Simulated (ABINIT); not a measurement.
The system is LiSiP.

```xyz
3
Lattice="2.0288 -2.1599 0.0000 2.0288 2.1599 0.0000 0.0000 0.0000 5.4450" Properties=species:S:1:pos:R:3 pbc="T T T"
Li    2.0288    0.0000    2.7225
Si    2.0288    0.0000    0.0000
P     0.0000    0.0000    0.0000
```

The cell was built by a generator and needn't be a form met in nature.

Base run:

```yaml
Program: ABINIT 10.8.3 (patched build)
Functional: PBE
Potentials_or_basis: PseudoDojo NC SR PBE v0.4 stringent
Cutoff: 1306 eV
k_mesh: 7 × 7 × 4
Occupations: fermi-dirac, width 0.05 eV
Spin: no spin polarisation
```

Its results: band gap on the k mesh none (metal or under the smearing width); pressure 33.5 GPa.

Task: The run is repeated on the same cell with these changes: functional from PBE to PBEsol; potentials or basis from PseudoDojo NC SR PBE v0.4 stringent to PseudoDojo NC SR PBEsol v0.4.1 standard; cutoff from 1306 eV to 898 eV. What comes out?

Result: Band gap on the k mesh none (metal or under the smearing width); pressure 31.5 GPa.

Caveats: the pressure on the cell as given is tens of GPa.

Not every run made on this cell is shown here.

Wall times with 3 atoms in the input: PBEsol single point, 35 s on one thread of Arm Neoverse V2; PBE single point, 94 s on one thread of Intel Xeon Platinum 8259CL (Skylake/Cascade Lake). Launch command: `abinit run.abi > log 2>&1`. Each time covers all that its run computed. The hosts were shared with other jobs, which can slow a run.
